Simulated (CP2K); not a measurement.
# CHClGeNO (SMILES O=C=[N][GeH][Cl]) at AM1

What is the vertical ionisation energy of CHClGeNO at AM1? 

Program for the calculation: CP2K 2026.2.

7 further runs of the same task are left out: 2 that didn't finish, 5 set aside as unsound or not needed. Runs told in other sessions of the task aren't counted.

## (1) The structure to begin with

The species is CHClGeNO (6 atoms), meant as a doublet with charge 0. As SMILES, `O=C=[N][GeH][Cl]`. The coordinates come from a PBE0-D4/def2-TZVP relaxation. This is one conformer, not always the lowest.

Bond lengths: O1–C2 1.162 Å, C2–N3 1.206 Å, N3–Ge4 1.830 Å, Ge4–Cl5 2.157 Å, Ge4–H6 1.549 Å. Angles: O1–C2–N3 176.3°, C2–N3–Ge4 138.6°, N3–Ge4–Cl5 107.6°, N3–Ge4–H6 105.4°, Cl5–Ge4–H6 108.2°.

## (2) A single-point energy at AM1

File run.inp:

```
&GLOBAL
   PROJECT_NAME run
   RUN_TYPE ENERGY
   PRINT_LEVEL MEDIUM
&END GLOBAL
&FORCE_EVAL
   METHOD QS
   &DFT
      MULTIPLICITY 2
      SPIN_POLARIZED T
      &QS
         METHOD AM1
         EPS_DEFAULT 1.0E-10
         &SE
            &COULOMB
               CUTOFF [angstrom] 50
               RC_RANGE [angstrom] 0
            &END COULOMB
            &EXCHANGE
               CUTOFF [angstrom] 50
               RC_RANGE [angstrom] 0
            &END EXCHANGE
         &END SE
      &END QS
      &POISSON
         PERIODIC NONE
         POISSON_SOLVER ANALYTIC
      &END POISSON
      &SCF
         SCF_GUESS ATOMIC
         EPS_SCF 1.0E-07
         MAX_SCF 40
         &OT
            MINIMIZER DIIS
            PRECONDITIONER FULL_ALL
         &END OT
         &OUTER_SCF
            EPS_SCF 1.0E-07
            MAX_SCF 5
         &END OUTER_SCF
      &END SCF
      &PRINT
         &MOMENTS
            PERIODIC F
            REFERENCE COM
            MAX_MOMENT 1
         &END MOMENTS
         &MO_CUBES
            NLUMO 3
            NHOMO -1
            WRITE_CUBE F
         &END MO_CUBES
         &HIRSHFELD OFF
         &END HIRSHFELD
      &END PRINT
   &END DFT
   &SUBSYS
      &CELL
         ABC 10.9 10.7 12.2
         PERIODIC NONE
      &END CELL
      &COORD
         O      0.024100    -1.617100    -2.245100
         C     -0.242900    -1.020000    -1.284700
         N     -0.575200    -0.454300    -0.273000
         Ge    -0.153300     1.067300     0.651100
         Cl     1.946900     0.976200     1.132800
         H     -0.957700     0.983900     1.972700
      &END COORD
      &TOPOLOGY
         &CENTER_COORDINATES
         &END CENTER_COORDINATES
      &END TOPOLOGY
   &END SUBSYS
&END FORCE_EVAL
```

Started as:

```
OMP_NUM_THREADS=1 cp2k.psmp run.inp > run.out
```

Standard output (excerpt; [...] marks lines left out):

```text
CP2K| version string:                                       CP2K version 2026.2
[...]
 GLOBAL| Method name                                                        CP2K
[...]
 GLOBAL| Run type                                                         ENERGY
[...]
                             - Atoms:                                          6
[...]
                             - Spherical basis functions:                     21
[...]
 Number of electrons:                                                         14
[...]
     1 OT DIIS     0.15E+00    0.0     0.19462588       -36.8802236260 -3.69E+01
[...]
     9 OT DIIS     0.15E+00    0.0     0.00000009       -41.3631772933 -1.53E-11
  *** SCF run converged in     9 steps ***
  Core-core repulsion energy [eV]:                           1545.50323869634303
  Core Hamiltonian energy [eV]:                             -1847.02948258590550
  Two-electron integral energy [eV]:                        -1648.04610193004260
  Electronic energy [eV]:                                   -2671.05253355092691
  Total energy [eV]:                                        -1125.54929485458388
  Atomic reference energy [eV]:                              1123.91732174121671
  Heat of formation [kcal/mol]:                               -37.63419702292686
[...]
 SE_DIPOLE| Moment [Debye]          1.92051991      -2.43449660      -0.57234900
 SE_DIPOLE| Derivative [a.u.]       0.00000000       0.00000000       0.00000000
 *** WARNING in qs_scf_post_se.F:140 :: Printing of MO cube files not ***
 *** implemented for Semi-Empirical method.                           ***
 ENERGY| Total FORCE_EVAL ( QS ) energy [hartree]            -41.363177293292807
[...]
```

It took 0.74 s on 1 thread of Arm Neoverse V2, shared host.

## (3) The singlet cation at the same level

File molecule.inp:

```
&FORCE_EVAL
    METHOD QS
    &DFT
        CHARGE 1
        &QS
            METHOD AM1
            EPS_DEFAULT 1.0E-10
            &SE
                &COULOMB
                    CUTOFF [angstrom] 50
                    RC_RANGE [angstrom] 0
                &END
                &EXCHANGE
                    CUTOFF [angstrom] 50
                    RC_RANGE [angstrom] 0
                &END
            &END
        &END
        ! isolated system
        &POISSON
            PERIODIC NONE
            POISSON_SOLVER ANALYTIC
        &END
        &SCF
            SCF_GUESS ATOMIC
            EPS_SCF 1.0E-07
            MAX_SCF 40
            &OT
                MINIMIZER DIIS
                PRECONDITIONER FULL_ALL
            &END
            &OUTER_SCF
                EPS_SCF 1.0E-07
                MAX_SCF 5
            &END
        &END
        &PRINT
            &MOMENTS
                PERIODIC F
                REFERENCE COM
                MAX_MOMENT 1
            &END
            &MO_CUBES
                NLUMO 3
                NHOMO -1
                WRITE_CUBE F
            &END
            &HIRSHFELD OFF
            &END
        &END
    &END
    ! structure
    &SUBSYS
        ! box in angstrom
        &CELL
            ABC 10.9 10.7 12.2
            PERIODIC NONE
        &END
        &COORD
            O      0.024100    -1.617100    -2.245100
            C     -0.242900    -1.020000    -1.284700
            N     -0.575200    -0.454300    -0.273000
            Ge    -0.153300     1.067300     0.651100
            Cl     1.946900     0.976200     1.132800
            H     -0.957700     0.983900     1.972700
        &END
        &TOPOLOGY
            &CENTER_COORDINATES
            &END
        &END
    &END
&END

&GLOBAL
    PROJECT molecule
    RUN_TYPE ENERGY
    PRINT_LEVEL MEDIUM
&END
```

Started as:

```
OMP_NUM_THREADS=1 cp2k.psmp -i molecule.inp > molecule.out 2>&1
```

Standard output (excerpt; [...] marks lines left out):

```text
CP2K| version string:                                       CP2K version 2026.2
[...]
 GLOBAL| Method name                                                        CP2K
[...]
 GLOBAL| Run type                                                         ENERGY
[...]
                             - Atoms:                                          6
[...]
                             - Spherical basis functions:                     21
[...]
 Number of electrons:                                                         26
[...]
     1 OT DIIS     0.15E+00    0.0     0.38899513       -36.4738346449 -3.65E+01
[...]
    10 OT DIIS     0.15E+00    0.0     0.00000008       -41.0174805234 -1.22E-12
  *** SCF run converged in    10 steps ***
  Core-core repulsion energy [eV]:                           1545.50323869634303
  Core Hamiltonian energy [eV]:                             -1806.39348919868553
  Two-electron integral energy [eV]:                        -1710.50431369997500
  Electronic energy [eV]:                                   -2661.64564604867292
  Total energy [eV]:                                        -1116.14240735233011
  Atomic reference energy [eV]:                              1123.91732174121671
  Heat of formation [kcal/mol]:                               179.29379935925505
[...]
 SE_DIPOLE| Moment [Debye]          3.02616213      -4.26336960       0.06798571
 SE_DIPOLE| Derivative [a.u.]       0.00000000       0.00000000       0.00000000
 *** WARNING in qs_scf_post_se.F:140 :: Printing of MO cube files not ***
 *** implemented for Semi-Empirical method.                           ***
 ENERGY| Total FORCE_EVAL ( QS ) energy [hartree]            -41.017480523446707
[...]
```

Wall time 0.5 s (1 thread of Arm Neoverse V2, shared host).

## (4) Outcome

At AM1:

```
                                          quantity           value
                    doublet CHClGeNO: total energy    -41.36318 Eh
                   doublet CHClGeNO: dipole moment          3.15 D
               doublet CHClGeNO: heat of formation  -37.6 kcal/mol
                      singlet cation: total energy    -41.01748 Eh
                 singlet cation: heat of formation  179.3 kcal/mol
vertical ionisation energy (to the singlet cation)        9.407 eV
```

In words: The vertical ionisation energy comes to 9.41 eV (217 kcal/mol). Only the singlet of the ionised species was computed; a triplet could lie lower.
